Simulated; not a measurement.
# CH7BSSi: vertical energies of changing the electron count

The task is vertical energies of changing the electron count, for CH7BSSi. SMILES: B[SiH2]SC.

Program: an electronic-structure code through its Python package. Level of theory: B3LYP/cc-pVTZ. These are calculated values, not measurements.

### Step 1. The structure

Bond lengths: B1–Si2 1.879 Å, Si2–S3 2.132 Å, S3–C4 1.743 Å, B1–H5 1.244 Å, B1–H6 1.186 Å, Si2–H7 1.493 Å, Si2–H8 1.459 Å, C4–H9 1.131 Å, C4–H10 1.085 Å, C4–H11 1.187 Å. Angles (14 of 16 angles, heavy atoms first): B1–Si2–S3 108.6°, Si2–S3–C4 96.6°, B1–Si2–H7 110.2°, B1–Si2–H8 111.4°, S3–Si2–H7 109.0°, S3–Si2–H8 110.0°, Si2–B1–H5 120.2°, Si2–B1–H6 124.5°, S3–C4–H9 112.0°, S3–C4–H10 114.6°, S3–C4–H11 109.8°, H7–Si2–H8 107.6°, H5–B1–H6 115.3°, H9–C4–H10 110.4°.

The script holds or builds the structure itself.

### Step 2. The script

The input, run_ip.py:

```python
import dft as az


def single_point(molecule, charge=0, unpaired=0):
    calc = (
        molecule.calculation()
        .basis(gaussian="cc-pVTZ")
        .functional("B3LYP")
    )
    if charge:
        calc = calc.charge(charge)
    if unpaired:
        calc = calc.spin("collinear", total=unpaired)
    report = calc.run(threads=1, backend="cpu").report
    if report["published_state_doubts"]:
        print("  doubts:", report["published_state_doubts"])
    return report["free_energy_ev"]


def main() -> None:
    geometry_ang = [
        ("B", (-1.0092, 1.529, -0.3427)),
        ("Si", (0.6607, 0.7584, -0.7294)),
        ("S", (1.3455, -0.2833, 0.9998)),
        ("C", (0.2421, -1.6263, 0.874)),
        ("H", (-1.6069, 2.1918, -1.2087)),
        ("H", (-1.5544, 1.4577, 0.7076)),
        ("H", (1.6496, 1.8203, -1.08)),
        ("H", (0.5754, -0.1571, -1.8626)),
        ("H", (0.3464, -2.3427, 1.743)),
        ("H", (0.2912, -2.1643, -0.0675)),
        ("H", (-0.875, -1.2405, 0.9872)),
    ]
    mol = az.Crystal.molecule()
    for symbol, xyz in geometry_ang:
        mol = mol.atom(symbol, xyz)

    parent = single_point(mol, 0, 0)
    cation = single_point(mol, 1, 1)
    print(f"E(N)   = {parent:.5f} eV")
    print(f"E(N-1) = {cation:.5f} eV  (1 unpaired)")
    print(f"vertical ionisation energy {cation - parent:.3f} eV")


if __name__ == "__main__":
    main()
```

### Step 3. Launch

Command:

```sh
$ python run_ip.py
```

What it wrote:

```text
E(N)   = -20542.16308 eV
E(N-1) = -20533.47473 eV  (1 unpaired)
vertical ionisation energy 8.688 eV
```

It took 31 s on 1 thread of Arm Neoverse V1, shared host; peak memory 0.73 GiB.

### Step 4. What each run gave

From the records of these 2 runs:

```tsv
run	system	unpaired or total moment	energy (eV)	<S²>	SCF cycles	CPU time (s)
1	CH7BSSi	not set	-20542.1631	0.00	17	8.9
2	CH7BSSi, charge +1	1	-20533.4747	0.75	20	22
```

Totals carry meaning only in balanced differences at one level of theory.

### Step 5. Outcome

| quantity | value |
| --- | --- |
| vertical ionisation energy | 8.688 eV |
| runs compared | 2 |

The ionisation energy is a difference of two total energies at the neutral geometry. At this unrelaxed geometry removing an electron costs 8.69 eV. Reading the output:
- The geometry is a force-field or estimated start, not a minimum of this method, and the basis set is short of its limit. All parts are taken at fixed geometry, without zero-point energy. At an unrelaxed start these energies can be a whole eV from those at the minimum, and a small affinity can change sign.
- b3lyp holds the VWN-RPA fit, as in Gaussian; the form of ORCA and Turbomole is b3lyp5.
